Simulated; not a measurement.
# LaHg2 (101): surface energy and levels, part 3 of 3

The task, for LaHg2: relax the bulk, then cut the (101) surface, relax it and get its surface energy and levels.

DFT PBEsol, scalar-relativistic, plane waves, PAW. Earlier steps stand in the parts before.

### Step 11. All atoms of the slab relaxed

The input, input.yaml:

```yaml
crystal:
  lattice:
    - [5.0032591709, 0.0, 0.0]
    - [-2.5016295854, 5.5555537829, 0.0]
    - [0.0, 0.0, 24.0394759035]
  atoms:
    - { symbol: Hg, position: [0.5034552603, 0.0069105207, 0.3119868349] }
    - { symbol: La, position: [0.8041463124, 0.6082926248, 0.3307881514] }
    - { symbol: Hg, position: [0.1048373645, 0.2096747289, 0.3495894679] }
    - { symbol: Hg, position: [0.3076015727, 0.6152031455, 0.424794734] }
    - { symbol: La, position: [0.6082926248, 0.2165852496, 0.4435960505] }
    - { symbol: Hg, position: [0.9089836769, 0.8179673538, 0.462397367] }
    - { symbol: Hg, position: [0.1117478852, 0.2234957703, 0.537602633] }
    - { symbol: La, position: [0.4124389372, 0.8248778744, 0.5564039495] }
    - { symbol: Hg, position: [0.7131299893, 0.4262599786, 0.575205266] }
    - { symbol: Hg, position: [0.9158941976, 0.8317883951, 0.6504105321] }
    - { symbol: La, position: [0.2165852496, 0.4331704993, 0.6692118486] }
    - { symbol: Hg, position: [0.5172763017, 0.0345526034, 0.6880131651] }
basis:
  ecutwfc: 420
kpoints:
  mp_grid: { grid: [8, 6, 1] }
hamiltonian:
  xc: pbesol
scf:
  occupations: { method: gaussian, width: 0.1 }
output:
  forces: true
  eigenvalues: true
  write_density: true
  write_potential: true
  elf: true
  volumetric_format: npy
relax:
  adjacent_minimum: "off"
  f_tol: 0.02
  max_steps: 60
efield:
  axis: 3
  dipole_correction: true
  ramp_width: 0.04
```

Command:

```console
dft run input.yaml --threads 4 --pin off --max-ram 10240MiB --backend cpu --events-out ev --progress --plain --runs-dir out
```

Standard output:

```text
Warning: crystal.symmetry: narrowed to the stabiliser of the k-point mesh — unitary ops 2 → 1; excluded 1 operation that carries a point of the 8×6×1 mesh (shift [0, 0, 0]) off the mesh (the run samples exactly the mesh kpoints.mp_grid names, as under crystal.symmetry.detect: false, and its converged state has the mesh's symmetry, not the crystal's; ε∞, the Born charges and the force constants of a linear response (`dielectric:` by the response, `phonons.method: dfpt`) are averaged over those of the crystal's operations that the state keeps within a tolerance, where `mesh_tensors`, `unaveraged_element` or `gamma_mean_max_change_ev_ang2` stands beside them; a row that `dielectric.field_direction` solves alone is averaged likewise, with nothing beside; a Γ-centred mesh of equal divisions is mapped onto itself by every operation and keeps the whole group, as does a half-shifted one under kpoints.further_shifts: images)
Warning: RAYON_NUM_THREADS=4 ignored (pool sized by the plan → 4); use --threads N
Engine: dft, aarch64-unknown-linux-gnu
Pseudopotentials: kind: paw
Pseudopotential: Hg, paw, valence charge 20, recommended cutoff 420 eV (normal), Hg.paw
Pseudopotential: La, paw, valence charge 11, recommended cutoff 420 eV (normal), La.paw
Functional definition: PBEsol
  exchange = pbesol_x
  correlation = pbesol_c
Crystal: 12 atoms, lattice volume = 668.198 Å³
Basis set: ecut = 420 eV, 13047 PW (Γ), exchange–correlation on 72×90×324 points (8 copies of the dense FFT grid, shifted against one another)
Bands: 123, of which v1, the nominal top of the filled ones, is band 102 counted from 1 (101 counted from 0)
Symmetry: 1 space group operations
k-points: 26 of 48 (time reversal used)
Non-local potential: Hg, projectors of the file, l = 0: 3, l = 1: 2, l = 2: 2, l = 3: 1
Non-local potential: La, projectors of the file, l = 0: 3, l = 1: 2, l = 2: 2, l = 3: 3
PAW form: soft (Blöchl's): semilocal exchange-correlation on the pseudo side does not see the compensation charge
PAW frozen core: Hg, regenerated for the run's functional, and the local potential with it (the file was generated under x = pbe(κ = 0.804, μ = 0.2195149727645171), c = pbe(β = 0.06672455060314922))
PAW frozen core: La, regenerated for the run's functional, and the local potential with it (the file was generated under x = pbe(κ = 0.804, μ = 0.2195149727645171), c = pbe(β = 0.06672455060314922))
PAW one-centre angular grid: Hg, 590 points (default); XC on 64 Gauss nodes
PAW one-centre angular grid: La, 590 points (default); XC on 64 Gauss nodes
Initial density: superposition of atomic densities (neutral atoms: chi_scale 0, normalization atom), corrected by the library's trained network
Initial wavefunctions: pseudopotential atomic-orbital guess
Functional: x = pbesol(κ = 0.804, μ = 0.12345679012345678), c = pbesol(β = 0.046)
SCF iter   1: F=—  HF=-133993.407656 eV  |F-HF|=—  |Δ(HF+E_count)|=         —  Δρ=2.87e-3  dr2=1.44e-1  ethr=1.77e-3  p=0.000 e·Å  D=2.20e-12 V/Å  ΔV_dip=-0.00 eV  dr2_dipole=6.59e-8  V_vac-E_F(+/−)=3.66/3.66 eV  ⟨swp⟩=8.8  Hψ=14280  notcnv=0
efield: sawtooth ramp at fractional position 0.9800 (placed from the atoms, in the widest stretch of the axis that holds none; the zero of the levels goes with the place), width 0.0400; the density the first Hamiltonian is built on has a dipole p = 0.000 e·Å; the dipole correction subtracts the counter field D = 2.20e-12 V/Å, which shifts the + side's vacuum level by -0.00 eV against the − side's; the planar-averaged density in the ramp window peaks in size at 4.3e-5 e/Å³
preconditioner: auto → LDOS  [metal: Δε(μ)=0.025 eV  Ē_g=9.172 eV  σ=0.100 eV  W_gap=0.14  n_scr=118 (ndim 8)  ℏωp=16.5 eV  f_vac=0.499  D(μ)=11.18/eV (n_scr^D=70)  β→1.0]
SCF iter   2: F=—  HF=-133993.408512 eV  |F-HF|=—  |Δ(HF+E_count)|=   8.56e-4  Δρ=2.18e-3  dr2=4.41e-2  ethr=7.04e-5  p=-0.000 e·Å  D=-9.00e-7 V/Å  ΔV_dip=0.00 eV  dr2_dipole=1.38e-6  V_vac-E_F(+/−)=3.55/3.55 eV  ⟨swp⟩=3.1  Hψ=7601  notcnv=0  defer=362
SCF iter   3: F=—  HF=-133993.399353 eV  |F-HF|=—  |Δ(HF+E_count)|=   9.16e-3  Δρ=8.73e-4  dr2=8.84e-3  ethr=2.16e-5  p=0.000 e·Å  D=5.64e-7 V/Å  ΔV_dip=-0.00 eV  dr2_dipole=6.53e-9  V_vac-E_F(+/−)=3.55/3.55 eV  ⟨swp⟩=2.0  Hψ=5180  notcnv=0  defer=362
SCF iter   4: F=—  HF=-133993.398175 eV  |F-HF|=—  |Δ(HF+E_count)|=   1.18e-3  Δρ=2.42e-4  dr2=9.82e-4  ethr=4.34e-6  p=0.000 e·Å  D=1.57e-6 V/Å  ΔV_dip=-0.00 eV  dr2_dipole=4.32e-8  V_vac-E_F(+/−)=3.53/3.53 eV  ⟨swp⟩=2.0  Hψ=4686  notcnv=0  defer=108
SCF iter   5: F=—  HF=-133993.398021 eV  |F-HF|=—  |Δ(HF+E_count)|=   1.54e-4  Δρ=9.41e-5  dr2=8.89e-5  ethr=4.82e-7  p=0.000 e·Å  D=1.27e-6 V/Å  ΔV_dip=-0.00 eV  dr2_dipole=3.86e-9  V_vac-E_F(+/−)=3.52/3.52 eV  ⟨swp⟩=2.0  Hψ=5359  notcnv=0  defer=108
SCF iter   6: F=—  HF=-133993.398015 eV  |F-HF|=—  |Δ(HF+E_count)|=   6.87e-6  Δρ=2.76e-5  dr2=1.03e-5  ethr=4.36e-8  p=0.000 e·Å  D=3.86e-7 V/Å  ΔV_dip=-0.00 eV  dr2_dipole=1.97e-10  V_vac-E_F(+/−)=3.51/3.51 eV  ⟨swp⟩=2.0  Hψ=4962  notcnv=0  defer=108
SCF iter   7: F=-133993.398015 eV  HF=-133993.398015 eV  |F-HF|=1.91e-7  |Δ(HF+E_count)|=   5.77e-7  Δρ=1.18e-5  dr2=1.42e-6  ethr=4.90e-9  p=0.000 e·Å  D=1.67e-7 V/Å  ΔV_dip=-0.00 eV  dr2_dipole=2.22e-11  V_vac-E_F(+/−)=3.51/3.51 eV  ⟨swp⟩=25.7  Hψ=38097  notcnv=0
SCF 1 converged in 7 iterations: F = -133993.398015 eV  dr2 = 1.42e-6
relax step   1: F+E_penalty+E_count = -133993.39801502 eV  Δ(F+E_penalty+E_count) = +0.000e0 eV  max|allowed force component| = 5.740e-1 eV/Å  Δτ_max = 0.0000 Å  (7 SCF iters, dr2 threshold 1.00e-5 eV, accepted)
[... 12 lines left out ...]
relax step   2: F+E_penalty+E_count = -133993.55068037 eV  Δ(F+E_penalty+E_count) = -1.527e-1 eV  max|allowed force component| = 8.656e-2 eV/Å  Δτ_max = 0.1660 Å  (6 SCF iters, dr2 threshold 2.06e-5 eV, accepted)
[... 15 lines left out ...]
relax step   3: F+E_penalty+E_count = -133993.55693000 eV  Δ(F+E_penalty+E_count) = -6.250e-3 eV  max|allowed force component| = 5.746e-2 eV/Å  Δτ_max = 0.0399 Å  (10 SCF iters, dr2 threshold 4.68e-7 eV, accepted)
[... 10 lines left out ...]
relax step   4: F+E_penalty+E_count = -133993.55915815 eV  Δ(F+E_penalty+E_count) = -2.228e-3 eV  max|allowed force component| = 1.515e-2 eV/Å  Δτ_max = 0.0264 Å  (7 SCF iters, accepted)
WARN: The output density's exchange-correlation potential varies sharply where the density is thin. Do not read a vacuum level from v_tot or v_xc, or from such a field of the output density. On a cell that repeats whose density bears no net charge and no dipole along the vacuum's axis use v_es (v_loc + v_h of the components); under efield.dipole_correction with no amplitude use v_es + v_field, which holds any external_charges[].barrier, or the levels of the report's work_function block, which leave it out; under a non-zero efield.amplitude the vacuum is tilted and has no level; on a cell that repeats and bears such a dipole with no correction it is tilted too, and efield.dipole_correction with no amplitude gives each side of its ramp a level where efield: is served; in a cell that repeats whose density bears a net charge (total_charge, or a fill off its count) it is curved and has none; of a slab under crystal.periodic whose density bears no net charge use v_es, which has a level on each side, short of where the two are joined; of another it falls or rises all the way out and has none; of a slab beside external_charges read slab_vacuum_level instead, which it has where they leave it neutral. The grid or the basis barely resolves most such structure, and the values can differ between equally converged runs; as a rule a tighter scf.convergence.dr2_threshold does not remove it. Where the density itself ripples (under the LDA too) a higher basis.ecutwfc lessens it. The files hold the spikes' plane waves up to the density's cutoff. Files: v_tot_of_output_density and the like, and their columns of v_z.tsv (output.write_potential); v_xc_of_output_density and the like, and their columns of v_comp_z.tsv (output.write_potential_components). Measured: with its Gaussian average of σ = 0.25 Å subtracted twice, the exchange-correlation potential is over 0.1 eV at 3595 of the grid points where the equally averaged density (valence and model cores) is under 1e-3 e/Å³, and 1.05 eV at the most among them, at an averaged density of 1.1e-7 e/Å³. The input density's (outcome.potential() and, of a run that writes arrays, v_tot and v_xc) is over 0.1 eV, so measured, at 9 points of its own thin density, 0.135 eV at the most. See output.write_potential in the manual, Limitations
SCF converged after 7 iterations
Free energy (F): -133993.559158 eV
Harris-Foulkes:  -133993.559158 eV  (|F-HF|=2.04e-8)
Internal energy: -133993.498360 eV  (E = F + TS)
E sigma→0 (E₀):  -133993.528759 eV
Entropy (-TS):   -0.060798 eV (-5.066 meV/atom)
Fermi energy:    5.002999 eV
Dipole field:    D = -0.000001 V/Å  (p = -0.000003 e·Å, saw-weighted, corrected)
Work function:   Φ+ = 3.4670 eV   Φ− = 3.4670 eV
Levels:          The Fermi level and band energies are counted from a zero that moves with the ramp; work functions are not
--- Per-component energies (eV) ---
  E_band       = -5215.116944
  E_kinetic    = 5602.647478
  E_local      = -194953.385354  (includes V_loc(G=0)·N_el)
  E_nonlocal   = 982.605098
  E_hartree    = 94821.858870
  E_xc         = -2311.198100
  E_vxc        = -2690.847812  (∫ρ·V_xc dr)
  E_paw        = -99712.462512  (= ΣΔE_a)
  E_vpaw       = -3799.855054  (= ΣTr[D̂ρ^β])
  E_aug_tail   = 0.007122  (compensation charges beyond the density's cutoff)
  E_efield     = 0.000000  (sawtooth field / dipole correction)
  E_vefield    = 0.000000  (∫n·V_field dr)
  E_ewald      = 61573.121789
  E_core_change = 3.307248  (= ΣΔE_core)
  E_smearing   = -0.060798  (= −TS)
  E_closure    = -0.000000  (closes the sum)
  Σ components = -133993.559158   (vs F -133993.559158, Δ=0.00e0)
--- Forces (eV/Å), atoms counted from 1 ---
  atom   1  Hg    -0.00008602     0.00710868     0.00267442
  atom   2  La     0.00053529     0.00058733     0.00614206
  atom   3  Hg    -0.00035859     0.00029839    -0.00183388
  atom   4  Hg    -0.00053392    -0.00998785    -0.01514780
  atom   5  La     0.00052922     0.00319678     0.00673133
  atom   6  Hg     0.00013331     0.00288518    -0.01419038
  atom   7  Hg    -0.00013357    -0.00288569     0.01419022
  atom   8  La    -0.00052802    -0.00319443    -0.00673336
  atom   9  Hg     0.00053368     0.00998352     0.01514712
  atom  10  Hg     0.00036064    -0.00029627     0.00183456
  atom  11  La    -0.00053544    -0.00058824    -0.00614054
  atom  12  Hg     0.00008398    -0.00710648    -0.00267423
  max |Σ_I F_I| component: 9.21e-7 eV/Å
--- Band table (eV; the first three rows and the last of 26) ---
  k-point 0: bands = ["-110.4801", "-110.4789", "-110.4712", "-110.4712", "-110.3221", "-110.3221", "-110.2331", "-110.2331", "-58.8757", "-58.8741", "-58.8725", "-58.8483", "-58.8430", "-58.8293", "-58.8194", "-58.8193", "-58.8185", "-58.8170", "-58.8142", "-58.8111", "-58.7044", "-58.7044", "-58.6959", "-58.6959", "-58.6651", "-58.6651", "-58.6061", "-58.6061", "-58.6030", "-58.6030", "-58.5863", "-58.5863", "-28.2713", "-28.2706", "-27.9248", "-27.8438", "-12.3698", "-12.1955", "-12.0250", "-12.0040", "-11.9377", "-11.9358", "-11.7545", "-11.7033", "-11.6673", "-11.6333", "-11.5828", "-11.2299", "-3.3829", "-3.1892", "-3.1854", "-3.0277", "-2.8949", "-2.8853", "-2.8088", "-2.7983", "-2.7472", "-2.7450", "-2.7424", "-2.6993", "-2.6783", "-2.5912", "-2.5882", "-2.5185", "-2.4854", "-2.3717", "-2.3222", "-2.3205", "-2.2232", "-2.1877", "-2.1739", "-2.1231", "-2.0768", "-2.0555", "-2.0546", "-2.0061", "-1.8925", "-1.8686", "-1.8504", "-1.8310", "-1.7415", "-1.6641", "-1.6516", "-1.6437", "-1.6230", "-1.6063", "-1.5484", "-1.5237", "-1.4325", "-1.3625", "-0.4848", "0.2707", "2.1042", "2.2502", "2.7824", "3.2692", "3.5626", "3.9616", "4.1963", "4.2546", "4.4303", "4.6876", "4.8539", "5.0140", "5.0547", "5.4549", "5.6398", "5.8849", "6.2353", "6.3053", "6.3336", "6.3394", "6.3566", "6.3596", "6.3800", "6.4076", "6.4170", "6.4177", "6.4371", "6.4759", "6.4772", "6.5125", "6.5157"]
[... 3 lines left out ...]
--- Relaxed structure (4 steps of the walk, 4 accepted, 0 SCFs on fresh bases) ---
  F+E_penalty+E_count = -133993.55915815 eV   max|allowed force component| = 1.515e-2 eV/Å
  atoms:
    - { symbol: Hg, position: [0.49089105093306806, -0.019969460976055703, 0.31745896582407995] }
    - { symbol: La, position: [0.8132126891156296, 0.6250412409863755, 0.3325160088096991] }
    - { symbol: Hg, position: [0.1043131741462572, 0.2071685841218129, 0.3498540551965459] }
    - { symbol: Hg, position: [0.31002224415834884, 0.6194321881101718, 0.4235074730244952] }
    - { symbol: La, position: [0.6098468161797318, 0.21994945418051717, 0.4446373926376697] }
    - { symbol: Hg, position: [0.9114536478933908, 0.8226040591170782, 0.46097984614571985] }
    - { symbol: Hg, position: [0.10927795569223467, 0.21885919176341176, 0.5390201411349116] }
    - { symbol: La, position: [0.41088474309803236, 0.8215138180320434, 0.5553626195601118] }
    - { symbol: Hg, position: [0.7107095005983578, 0.4220312991567051, 0.5764924652054528] }
    - { symbol: Hg, position: [0.9164182350985368, 0.8342942975997134, 0.6501460051464445] }
    - { symbol: La, position: [0.20751883705977764, 0.41642170937571676, 0.6674839594060163] }
    - { symbol: Hg, position: [0.529840478226635, 0.06143236293251102, 0.6825410679088539] }
```

Run time: 7.1 min. Hardware: 4 threads of Arm Neoverse V1, shared host; peak memory 2.8 GiB.

The steps of the relaxation:

```csv
step,E - E(step 1) (eV/cell),largest force component (eV/Å)
1,0.0000,0.5740
2,-0.1527,0.0866
3,-0.1589,0.0575
4,-0.1611,0.0151
```

Step 1 is the start.

Read from this run: work function 3.47 eV.

Plane-averaged electrostatic potential energy of an electron across the slab, counted from the Fermi level:

z (Å), V (eV) and a bar:
```
     1.78       3.47 ##############################
     2.08       3.47 ##############################
     2.67       3.47 ##############################
     2.97       3.47 ##############################
     3.56       3.46 ##############################
     3.86       3.46 ##############################
     4.15       3.46 ##############################
     4.75       3.43 ##############################
     5.05       3.40 ##############################
     5.64       3.22 ##############################
     5.94       2.99 #############################
     6.23       2.54 ############################
     6.83      -0.57 ######################
     7.12      -4.29 ################
     7.72     -11.49 ##
     8.01     -12.66 
     8.61      -8.22 ########
     8.90      -4.53 ###############
     9.20      -1.94 ####################
     9.79      -5.00 ##############
    10.09      -8.39 ########
    10.68     -12.05 #
    10.98     -10.72 ####
    11.28      -7.96 #########
    11.87      -1.60 #####################
    12.17      -1.60 #####################
    12.76      -7.96 #########
    13.06     -10.72 ####
    13.36     -12.05 #
    13.95      -8.39 ########
    14.25      -5.00 ##############
    14.84      -1.94 ####################
    15.14      -4.53 ###############
    15.43      -8.22 ########
    16.03     -12.66 
    16.32     -11.49 ##
    16.92      -4.29 ################
    17.21      -0.57 ######################
    17.81       2.54 ############################
    18.10       2.99 #############################
    18.40       3.22 ##############################
    18.99       3.40 ##############################
    19.29       3.43 ##############################
    19.88       3.46 ##############################
    20.18       3.46 ##############################
    20.48       3.46 ##############################
    21.07       3.47 ##############################
    21.37       3.47 ##############################
    21.96       3.47 ##############################
    22.26       3.47 ##############################
```

Density in a lattice plane of the grid's cell (edges 5.00 and 24.04 Å, at 0.207 of the third edge), which holds Hg and La.

Ten even steps from ' ' (0.00 e/Å³) to '@' (12.06 e/Å³):
```
            
            
            
            
            
            
            
            
==%%        
            
      ....  
            
++@@        
            
            
            
            
            
            
            
```
Columns run along the first of these edges and rows up along the second, over one cell in 6 and 20 even steps from the bottom left corner. Atoms in the plane (fractional): Hg at (0.10, 0.35), La at (0.61, 0.44), Hg at (0.11, 0.54).

ELF in the same plane.

Ten even steps from '0' (0.00) to '9' (0.69):
```
000000
000000
000000
000110
003444
224555
342442
333333
784444
453232
123947
442681
784334
443443
111221
000000
000000
000000
000000
000000
```
Columns run along the first of these edges and rows up along the second, over one cell in 6 and 20 even steps from the bottom left corner. Atoms in the plane (fractional): Hg at (0.10, 0.35), La at (0.61, 0.44), Hg at (0.11, 0.54).

Both are smooth fields of the valence electrons: close to the nuclei they are not physical.

### Step 12. Surface energy and levels of (101)

The surface energy is (E_slab − N·E_bulk) / 2A, with N = 12 atoms and A = 27.80 Å².

|  | as cut | relaxed |
| --- | --- | --- |
| surface energy, mean of both faces | 0.84 J/m² | 0.80 J/m² |
| work function | 3.51 eV | 3.47 eV |
| dipole along +c (e·Å/cell) | 0.000 | 0.000 |

Spacings of the planes, from the bottom up:

```
plane  atoms  spacing to the next, as cut (Å)  relaxed (Å)  change (%)  rumpling (Å)
    1     Hg                            0.452        0.362       -19.9         0.000
    2     La                            0.452        0.417        -7.8         0.000
    3     Hg                            1.808        1.771        -2.1         0.000
    4     Hg                            0.452        0.508       +12.4         0.000
    5     La                            0.452        0.393       -13.1         0.000
    6     Hg                            1.808        1.876        +3.8         0.000
    7     Hg                            0.452        0.393       -13.1         0.000
    8     La                            0.452        0.508       +12.4         0.000
    9     Hg                            1.808        1.771        -2.1         0.000
   10     Hg                            0.452        0.417        -7.8         0.000
   11     La                            0.452        0.362       -19.9         0.000
   12     Hg                                                                   0.000
```

### Step 13. Results

What follows sums up all 3 parts. Changes of volume or cell count from the first structure of part 1.

| quantity | value |
| --- | --- |
| bulk: relaxed cell | a = 5.003 Å, b = 5.003 Å, c = 3.477 Å, α = 90.00°, β = 90.00°, γ = 120.00° |
| bulk: space group (0.01 Å) | P6/mmm (No. 191) |
| bulk: volume | 25.13 Å³/atom |
| surface energy, (101), cut with Hg on top | 0.80 J/m² |
| work function, (101), cut with Hg on top | 3.47 eV |

What this shows: Relaxation lowered the bulk's volume by 2.7 %. The shape changed too: the edges of the input's cell moved by +14.9, +14.9, -26.3 %. The outermost spacing of (101) contracts by 19.9 %, and relaxation gains 0.046 J/m² a face. Spin-orbit coupling is left out for Hg, La.
